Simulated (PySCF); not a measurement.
# C6H8N2+ (doublet): open-shell or spin-flip excitations

Aim: compute the open-shell or spin-flip excitations of C6H8N2+ (doublet) (`Nc1ccc([NH2+])cc1`).

Computed with PySCF 2.14.0 and routines of our own; the level stands in each step. Atoms count from 0.

## 1. The starting structure

16 atoms, charge 1, multiplicity 2; geometry from: GFN2-xTB.

## 2. Open-shell or spin-flip excitations: unrestricted TDDFT CAM-B3LYP/def2-SVP

The job: settings as JSON, then the geometry in Å.

```
{"job": {"kind": "uabs", "xc": "CAM-B3LYP", "basis": "def2-SVP", "nstates": 10, "tda": false}, "charge": 1, "multiplicity": 2}
N     -2.739403    -0.032372    -0.083666
C     -1.406584    -0.017182    -0.043704
C     -0.720018     0.725215     0.954357
C      0.641714     0.742659     0.996126
C      1.405855     0.018133     0.042207
N      2.738612     0.036922     0.079651
C      0.719392    -0.727584    -0.953485
C     -0.642357    -0.743449    -0.996106
H     -3.232434    -0.558217    -0.789159
H     -3.283439     0.482346     0.591973
H     -1.295049     1.275426     1.683160
H      1.155700     1.310296     1.756570
H      3.230247     0.567537     0.782542
H      3.282793    -0.477808    -0.595911
H      1.293918    -1.283370    -1.678592
H     -1.156548    -1.309608    -1.757374
```

Method: unrestricted TDDFT CAM-B3LYP/def2-SVP, vertical, gas phase, core orbitals frozen in the response.

The run is started by

```console
$ OMP_NUM_THREADS=1 python excited_run.py task.json out
```

One launch serves the whole session: the jobs run in the order shown.

Standard output:

```text
coarse grid: 13600 points
cycle   1  E = -342.2007631007  dE =  1.953e+00  |g| = 2.277e-01  |ddm| = 3.646e+00
cycle   2  E = -342.2222761735  dE = -2.151e-02  |g| = 1.602e-01  |ddm| = 7.427e-01
cycle   3  E = -342.2335558665  dE = -1.128e-02  |g| = 3.458e-02  |ddm| = 1.761e-01
cycle   4  E = -342.2342534936  dE = -6.976e-04  |g| = 8.421e-03  |ddm| = 6.219e-02
cycle   5  E = -342.2343042760  dE = -5.078e-05  |g| = 3.948e-03  |ddm| = 1.813e-02
cycle   6  E = -342.2343199931  dE = -1.572e-05  |g| = 1.950e-03  |ddm| = 6.538e-03
cycle   7  E = -342.2343239993  dE = -4.006e-06  |g| = 7.042e-04  |ddm| = 3.709e-03
final grid: 132208 points
cycle   8  E = -342.2929791583  dE = -3.564e-05  |g| = 3.251e-03  |ddm| = 2.035e-02
cycle   9  E = -342.2929805297  dE = -1.371e-06  |g| = 2.985e-03  |ddm| = 6.127e-03
cycle  10  E = -342.2929841738  dE = -3.644e-06  |g| = 4.240e-04  |ddm| = 2.356e-03
cycle  11  E = -342.2929842609  dE = -8.705e-08  |g| = 1.346e-04  |ddm| = 5.258e-04
cycle  12  E = -342.2929842759  dE = -1.500e-08  |g| = 2.921e-05  |ddm| = 2.370e-04
cycle  13  E = -342.2929842777  dE = -1.832e-09  |g| = 1.534e-05  |ddm| = 8.398e-05
cycle  14  E = -342.2929842780  dE = -3.026e-10  |g| = 7.131e-06  |ddm| = 3.432e-05
converged SCF energy = -342.2929842780

Static polarisability (au): isotropic 84.130, principal 32.413 73.081 146.894

<S^2> of the reference = 0.7670 (exact 0.7500)

Excitations
state   eV       nm        f      <S^2>   main configurations
  1   2.7606    449.1   0.00000   0.880   H-1b->Lb 0.96
  2   3.0317    409.0   0.13850   0.897   Hb->Lb 0.81, Ha->L+1a 0.11
  3   4.0809    303.8   0.04572   0.783   Ha->La 0.97
  4   4.2358    292.7   0.06947   1.865   Ha->L+1a 0.42, H-1a->La 0.36, H-1b->L+1b 0.16
  5   5.1892    238.9   0.00001   0.793   H-2b->Lb 0.98
  6   5.2411    236.6   0.32575   1.489   Ha->L+1a 0.42, H-1b->L+1b 0.23, Hb->Lb 0.16, H-1a->La 0.13
  7   5.6636    218.9   0.00000   1.110   H-3b->Lb 0.81, H-2a->L+1a 0.09
  8   6.1172    202.7   0.00000   2.475   Hb->L+1b 0.71, H-2a->La 0.17
  9   6.3861    194.1   0.03068   2.532   H-1a->L+1a 0.80, H-1b->L+2b 0.20
 10   6.6753    185.7   0.00001   0.826   H-4b->Lb 0.94
```

Run time: 57 s. Hardware: 1 thread of Arm Neoverse V1, shared host; peak memory 0.66 GiB.

Key values:

```csv
quantity,value
⟨S²⟩,0.767
```

Löwdin spin populations:

N0 0.23; C1 0.15; C2 0.06; C3 0.06; C4 0.15; N5 0.23; C6 0.06; C7 0.06; H8 0.00; H9 0.00; H10 0.00; H11 0.00; H12 0.00; H13 0.00; H14 0.00; H15 0.00

## 3. Open-shell or spin-flip excitations: unrestricted TDDFT CAM-B3LYP/def2-SVP in toluene

Settings changed since step 2:

```diff
@@ -1,2 +1,2 @@
-{"job": {"kind": "uabs", "xc": "CAM-B3LYP", "basis": "def2-SVP", "nstates": 10, "tda": false}, "charge": 1, "multiplicity": 2}
+{"job": {"kind": "uabs", "xc": "CAM-B3LYP", "basis": "def2-SVP", "nstates": 10, "tda": false, "solvent": "toluene", "pol": false}, "charge": 1, "multiplicity": 2}
 N     -2.739403    -0.032372    -0.083666
```

Method: unrestricted TDDFT CAM-B3LYP/def2-SVP, vertical, IEF-PCM toluene (non-equilibrium linear response), core orbitals frozen in the response.

Standard output:

```text
coarse grid: 13600 points
cycle   1  E = -342.2526116148  dE =  1.901e+00  |g| = 2.241e-01  |ddm| = 3.654e+00
cycle   2  E = -342.2734538861  dE = -2.084e-02  |g| = 1.578e-01  |ddm| = 6.458e-01
cycle   3  E = -342.2842882657  dE = -1.083e-02  |g| = 3.406e-02  |ddm| = 1.673e-01
cycle   4  E = -342.2849671197  dE = -6.789e-04  |g| = 9.431e-03  |ddm| = 6.014e-02
cycle   5  E = -342.2850234105  dE = -5.629e-05  |g| = 4.167e-03  |ddm| = 1.609e-02
cycle   6  E = -342.2850419168  dE = -1.851e-05  |g| = 1.833e-03  |ddm| = 7.141e-03
cycle   7  E = -342.2850462220  dE = -4.305e-06  |g| = 6.592e-04  |ddm| = 3.950e-03
final grid: 132208 points
cycle   8  E = -342.3436723515  dE = -3.610e-05  |g| = 3.095e-03  |ddm| = 2.053e-02
cycle   9  E = -342.3436739162  dE = -1.565e-06  |g| = 2.731e-03  |ddm| = 5.579e-03
cycle  10  E = -342.3436769844  dE = -3.068e-06  |g| = 4.038e-04  |ddm| = 2.152e-03
cycle  11  E = -342.3436770628  dE = -7.840e-08  |g| = 1.333e-04  |ddm| = 4.780e-04
cycle  12  E = -342.3436770782  dE = -1.535e-08  |g| = 2.998e-05  |ddm| = 2.213e-04
cycle  13  E = -342.3436770804  dE = -2.194e-09  |g| = 1.211e-05  |ddm| = 9.497e-05
cycle  14  E = -342.3436770806  dE = -2.395e-10  |g| = 6.146e-06  |ddm| = 3.162e-05
converged SCF energy = -342.3436770806

<S^2> of the reference = 0.7675 (exact 0.7500)

Excitations
state   eV       nm        f      <S^2>   main configurations
  1   2.8146    440.5   0.00000   0.884   H-1b->Lb 0.95
  2   2.9340    422.6   0.20851   0.900   Hb->Lb 0.85
  3   3.9976    310.1   0.06241   0.785   Ha->La 0.98
  4   4.1999    295.2   0.10942   1.718   Ha->L+1a 0.50, H-1a->La 0.31, H-1b->L+1b 0.14
  5   5.1270    241.8   0.37363   1.634   Ha->L+1a 0.38, H-1b->L+1b 0.23, H-1a->La 0.19, Hb->Lb 0.13
  6   5.2012    238.4   0.00000   0.794   H-2b->Lb 0.98
  7   5.5921    221.7   0.00000   1.109   H-3b->Lb 0.81
  8   6.0760    204.1   0.00000   2.453   Hb->L+1b 0.72, H-2a->La 0.16
  9   6.4160    193.2   0.04398   2.495   H-1a->L+1a 0.82, H-1b->L+2b 0.17
 10   6.6772    185.7   0.00001   0.828   H-4b->Lb 0.94
```

Wall time 48 s (1 thread of Arm Neoverse V1, shared host); peak memory 0.77 GiB.

From this job:

```csv
quantity,value
⟨S²⟩,0.767
```

## 4. Open-shell or spin-flip excitations: unrestricted TDDFT CAM-B3LYP/def2-SVP

Settings changed since step 3:

```diff
@@ -1,2 +1,2 @@
-{"job": {"kind": "uabs", "xc": "CAM-B3LYP", "basis": "def2-SVP", "nstates": 10, "tda": false, "solvent": "toluene", "pol": false}, "charge": 1, "multiplicity": 2}
+{"job": {"kind": "uabs", "xc": "CAM-B3LYP", "basis": "def2-SVP", "nstates": 10, "tda": false, "scf": {"guess": "atom", "fallback": true}}, "charge": 1, "multiplicity": 2}
 N     -2.739403    -0.032372    -0.083666
```

Level: unrestricted TDDFT CAM-B3LYP/def2-SVP, vertical, gas phase, core orbitals frozen in the response.

Standard output:

```text
final grid: 132208 points
cycle   1  E = -342.1127202862  dE =  3.511e+00  |g| = 5.923e-01  |ddm| = 4.054e+00
cycle   2  E = -342.1996045959  dE = -8.688e-02  |g| = 4.418e-01  |ddm| = 1.356e+00
cycle   3  E = -342.2923000348  dE = -9.270e-02  |g| = 3.184e-02  |ddm| = 4.540e-01
cycle   4  E = -342.2926105517  dE = -3.105e-04  |g| = 2.707e-02  |ddm| = 6.680e-02
cycle   5  E = -342.2929602387  dE = -3.497e-04  |g| = 3.722e-03  |ddm| = 3.178e-02
cycle   6  E = -342.2929784628  dE = -1.822e-05  |g| = 1.640e-03  |ddm| = 7.712e-03
cycle   7  E = -342.2929833102  dE = -4.847e-06  |g| = 9.200e-04  |ddm| = 4.681e-03
cycle   8  E = -342.2929841663  dE = -8.561e-07  |g| = 2.198e-04  |ddm| = 1.791e-03
cycle   9  E = -342.2929842646  dE = -9.828e-08  |g| = 7.995e-05  |ddm| = 6.663e-04
cycle  10  E = -342.2929842766  dE = -1.198e-08  |g| = 3.348e-05  |ddm| = 2.210e-04
cycle  11  E = -342.2929842775  dE = -9.296e-10  |g| = 2.543e-05  |ddm| = 6.760e-05
converged SCF energy = -342.2929842775

Static polarisability (au): isotropic 84.129, principal 32.413 73.081 146.893

<S^2> of the reference = 0.7670 (exact 0.7500)

Excitations
state   eV       nm        f      <S^2>   main configurations
  1   2.7607    449.1   0.00000   0.880   H-1b->Lb 0.96
  2   3.0318    408.9   0.13849   0.897   Hb->Lb 0.81, Ha->L+1a 0.11
  3   4.0809    303.8   0.04572   0.783   Ha->La 0.97
  4   4.2358    292.7   0.06948   1.865   Ha->L+1a 0.42, H-1a->La 0.36, H-1b->L+1b 0.16
  5   5.1892    238.9   0.00001   0.793   H-2b->Lb 0.98
  6   5.2411    236.6   0.32576   1.489   Ha->L+1a 0.42, H-1b->L+1b 0.23, Hb->Lb 0.16, H-1a->La 0.13
  7   5.6636    218.9   0.00000   1.110   H-3b->Lb 0.81, H-2a->L+1a 0.09
  8   6.1172    202.7   0.00000   2.475   Hb->L+1b 0.71, H-2a->La 0.17
  9   6.3861    194.1   0.03069   2.532   H-1a->L+1a 0.80, H-1b->L+2b 0.20
 10   6.6753    185.7   0.00001   0.826   H-4b->Lb 0.94
```

It took 60 s on 1 thread of Arm Neoverse V1, shared host; peak memory 0.72 GiB.

From this job:

```csv
quantity,value
⟨S²⟩,0.767
```

## 5. Open-shell or spin-flip excitations: unrestricted TDA CAM-B3LYP/def2-SVP

Settings changed since step 4:

```diff
@@ -1,2 +1,2 @@
-{"job": {"kind": "uabs", "xc": "CAM-B3LYP", "basis": "def2-SVP", "nstates": 10, "tda": false, "scf": {"guess": "atom", "fallback": true}}, "charge": 1, "multiplicity": 2}
+{"job": {"kind": "uabs", "xc": "CAM-B3LYP", "basis": "def2-SVP", "nstates": 25, "tda": true}, "charge": 1, "multiplicity": 2}
 N     -2.739403    -0.032372    -0.083666
```

With the program's defaults for keys left out, this is: unrestricted TDA CAM-B3LYP/def2-SVP, vertical, gas phase, core orbitals frozen in the response.

Standard output:

```text
coarse grid: 13600 points
cycle   1  E = -342.2007631007  dE =  1.953e+00  |g| = 2.277e-01  |ddm| = 3.646e+00
cycle   2  E = -342.2222761735  dE = -2.151e-02  |g| = 1.602e-01  |ddm| = 7.427e-01
cycle   3  E = -342.2335558665  dE = -1.128e-02  |g| = 3.458e-02  |ddm| = 1.761e-01
cycle   4  E = -342.2342534936  dE = -6.976e-04  |g| = 8.421e-03  |ddm| = 6.219e-02
cycle   5  E = -342.2343042760  dE = -5.078e-05  |g| = 3.948e-03  |ddm| = 1.813e-02
cycle   6  E = -342.2343199931  dE = -1.572e-05  |g| = 1.950e-03  |ddm| = 6.538e-03
cycle   7  E = -342.2343239993  dE = -4.006e-06  |g| = 7.042e-04  |ddm| = 3.709e-03
final grid: 132208 points
cycle   8  E = -342.2929791583  dE = -3.564e-05  |g| = 3.251e-03  |ddm| = 2.035e-02
cycle   9  E = -342.2929805297  dE = -1.371e-06  |g| = 2.985e-03  |ddm| = 6.127e-03
cycle  10  E = -342.2929841738  dE = -3.644e-06  |g| = 4.240e-04  |ddm| = 2.356e-03
cycle  11  E = -342.2929842609  dE = -8.705e-08  |g| = 1.346e-04  |ddm| = 5.258e-04
cycle  12  E = -342.2929842759  dE = -1.500e-08  |g| = 2.921e-05  |ddm| = 2.370e-04
cycle  13  E = -342.2929842777  dE = -1.832e-09  |g| = 1.534e-05  |ddm| = 8.398e-05
cycle  14  E = -342.2929842780  dE = -3.026e-10  |g| = 7.131e-06  |ddm| = 3.432e-05
converged SCF energy = -342.2929842780

Static polarisability (au): isotropic 84.130, principal 32.413 73.081 146.894

<S^2> of the reference = 0.7670 (exact 0.7500)

Excitations
state   eV       nm        f      <S^2>   main configurations
  1   2.9127    425.7   0.00000   0.852   H-1b->Lb 0.96
  2   3.2370    383.0   0.13323   0.855   Hb->Lb 0.76, Ha->L+1a 0.17
  3   4.2074    294.7   0.05986   0.783   Ha->La 0.95
  4   4.5819    270.6   0.08376   1.945   H-1a->La 0.41, Ha->L+1a 0.36, H-1b->L+1b 0.17
  5   5.2069    238.1   0.00000   0.792   H-2b->Lb 0.98
  6   5.4910    225.8   0.46201   1.441   Ha->L+1a 0.41, H-1b->L+1b 0.27, Hb->Lb 0.17
  7   5.8567    211.7   0.00000   1.124   H-3b->Lb 0.78, H-2a->L+1a 0.12
  8   6.2181    199.4   0.00000   2.482   Hb->L+1b 0.72, H-2a->La 0.17
  9   6.4568    192.0   0.03540   2.593   H-1a->L+1a 0.74, H-1b->L+2b 0.24
 10   6.7091    184.8   0.00001   0.823   H-4b->Lb 0.94
 11   6.7854    182.7   0.00001   0.894   Ha->L+2a 0.91
 12   6.8574    180.8   0.00000   0.897   Ha->L+3a 0.89
 13   7.0252    176.5   0.13968   1.030   H-5b->Lb 0.70, H-1b->L+1b 0.19
 14   7.2130    171.9   0.00000   2.234   Hb->L+2b 0.56, H-2a->L+1a 0.21, H-3b->Lb 0.14
 15   7.3170    169.4   0.00002   0.891   H-6b->Lb 0.57, H-7b->Lb 0.24, Ha->L+4a 0.11
 16   7.3733    168.2   0.00000   0.835   Ha->L+4a 0.82, H-6b->Lb 0.11
 17   7.5342    164.6   0.00000   0.963   H-2a->La 0.74, Hb->L+1b 0.22
 18   7.5607    164.0   0.00046   1.617   H-8b->Lb 0.56, H-2b->L+1b 0.25, H-3a->La 0.16
 19   7.5915    163.3   0.00000   0.857   H-7b->Lb 0.68, H-6b->Lb 0.24
 20   7.7632    159.7   0.00000   0.836   Ha->L+5a 0.94
 21   7.9562    155.8   0.27895   0.921   H-1b->L+2b 0.70, H-1a->L+1a 0.20
 22   8.0622    153.8   0.00471   1.388   H-3a->La 0.80, H-8b->Lb 0.16
 23   8.0886    153.3   0.00001   0.954   Ha->L+6a 0.85, H-2a->L+4a 0.09
 24   8.1209    152.7   0.88946   0.790   H-1a->La 0.39, H-1b->L+1b 0.32, H-5b->Lb 0.13
 25   8.3861    147.8   0.00000   0.819   H-2a->L+1a 0.52, Hb->L+2b 0.36
```

It took 61 s on 1 thread of Arm Neoverse V1, shared host; peak memory 0.67 GiB.

In short:

```csv
quantity,value
⟨S²⟩,0.767
```

## 6. Open-shell or spin-flip excitations: unrestricted TDA CAM-B3LYP/def2-SVP

Settings changed since step 5:

```diff
@@ -1,2 +1,2 @@
-{"job": {"kind": "uabs", "xc": "CAM-B3LYP", "basis": "def2-SVP", "nstates": 25, "tda": true}, "charge": 1, "multiplicity": 2}
+{"job": {"kind": "uabs", "xc": "CAM-B3LYP", "basis": "def2-SVP", "nstates": 15, "tda": true}, "charge": 1, "multiplicity": 2}
 N     -2.739403    -0.032372    -0.083666
```

With the program's defaults for keys left out, this is: unrestricted TDA CAM-B3LYP/def2-SVP, vertical, gas phase, core orbitals frozen in the response.

Standard output:

```text
coarse grid: 13600 points
cycle   1  E = -342.2007631007  dE =  1.953e+00  |g| = 2.277e-01  |ddm| = 3.646e+00
cycle   2  E = -342.2222761735  dE = -2.151e-02  |g| = 1.602e-01  |ddm| = 7.427e-01
cycle   3  E = -342.2335558665  dE = -1.128e-02  |g| = 3.458e-02  |ddm| = 1.761e-01
cycle   4  E = -342.2342534936  dE = -6.976e-04  |g| = 8.421e-03  |ddm| = 6.219e-02
cycle   5  E = -342.2343042760  dE = -5.078e-05  |g| = 3.948e-03  |ddm| = 1.813e-02
cycle   6  E = -342.2343199931  dE = -1.572e-05  |g| = 1.950e-03  |ddm| = 6.538e-03
cycle   7  E = -342.2343239993  dE = -4.006e-06  |g| = 7.042e-04  |ddm| = 3.709e-03
final grid: 132208 points
cycle   8  E = -342.2929791583  dE = -3.564e-05  |g| = 3.251e-03  |ddm| = 2.035e-02
cycle   9  E = -342.2929805297  dE = -1.371e-06  |g| = 2.985e-03  |ddm| = 6.127e-03
cycle  10  E = -342.2929841738  dE = -3.644e-06  |g| = 4.240e-04  |ddm| = 2.356e-03
cycle  11  E = -342.2929842609  dE = -8.705e-08  |g| = 1.346e-04  |ddm| = 5.258e-04
cycle  12  E = -342.2929842759  dE = -1.500e-08  |g| = 2.921e-05  |ddm| = 2.370e-04
cycle  13  E = -342.2929842777  dE = -1.832e-09  |g| = 1.534e-05  |ddm| = 8.398e-05
cycle  14  E = -342.2929842780  dE = -3.026e-10  |g| = 7.131e-06  |ddm| = 3.432e-05
converged SCF energy = -342.2929842780

Static polarisability (au): isotropic 84.130, principal 32.413 73.081 146.894

<S^2> of the reference = 0.7670 (exact 0.7500)

Excitations
state   eV       nm        f      <S^2>   main configurations
  1   2.9127    425.7   0.00000   0.852   H-1b->Lb 0.96
  2   3.2370    383.0   0.13323   0.855   Hb->Lb 0.76, Ha->L+1a 0.17
  3   4.2074    294.7   0.05987   0.783   Ha->La 0.95
  4   4.5819    270.6   0.08375   1.945   H-1a->La 0.41, Ha->L+1a 0.36, H-1b->L+1b 0.17
  5   5.2069    238.1   0.00000   0.792   H-2b->Lb 0.98
  6   5.4910    225.8   0.46201   1.441   Ha->L+1a 0.41, H-1b->L+1b 0.27, Hb->Lb 0.17
  7   5.8567    211.7   0.00000   1.124   H-3b->Lb 0.78, H-2a->L+1a 0.12
  8   6.2181    199.4   0.00000   2.482   Hb->L+1b 0.72, H-2a->La 0.17
  9   6.4568    192.0   0.03540   2.593   H-1a->L+1a 0.74, H-1b->L+2b 0.24
 10   6.7091    184.8   0.00001   0.823   H-4b->Lb 0.94
 11   6.7854    182.7   0.00001   0.894   Ha->L+2a 0.91
 12   6.8574    180.8   0.00000   0.897   Ha->L+3a 0.89
 13   7.0252    176.5   0.13966   1.030   H-5b->Lb 0.70, H-1b->L+1b 0.19
 14   7.2130    171.9   0.00000   2.234   Hb->L+2b 0.56, H-2a->L+1a 0.21, H-3b->Lb 0.14
 15   7.3170    169.4   0.00002   0.891   H-6b->Lb 0.57, H-7b->Lb 0.24, Ha->L+4a 0.11
```

It took 51 s on 1 thread of Arm Neoverse V1, shared host; peak memory 0.67 GiB.

Key values:

```csv
quantity,value
⟨S²⟩,0.767
```

## 7. What came out

| quantity | value |
| --- | --- |
| lowest and brightest state of nearly pure spin, of 10 (step 2, unrestricted TDDFT CAM-B3LYP/def2-SVP) | 2.76 eV; 3.03 eV, f = 0.139 |
| lowest and brightest state of nearly pure spin, of 10 (step 3, unrestricted TDDFT CAM-B3LYP/def2-SVP in toluene) | 2.81 eV; 2.93 eV, f = 0.209 |
| lowest and brightest state of nearly pure spin, of 10 (step 4, unrestricted TDDFT CAM-B3LYP/def2-SVP) | 2.76 eV; 3.03 eV, f = 0.138 |
| lowest and brightest state of nearly pure spin, of 25 (step 5, unrestricted TDA CAM-B3LYP/def2-SVP) | 2.91 eV; 8.12 eV, f = 0.889 |
| lowest and brightest state of nearly pure spin, of 15 (step 6, unrestricted TDA CAM-B3LYP/def2-SVP) | 2.91 eV; 3.24 eV, f = 0.133 |

States whose ⟨S²⟩ lies well above the reference's are mixtures of spin states, an artefact of the unrestricted response, and are left out of the summary. The lowest state of nearly pure spin runs from 2.76 to 2.91 eV over the runs.
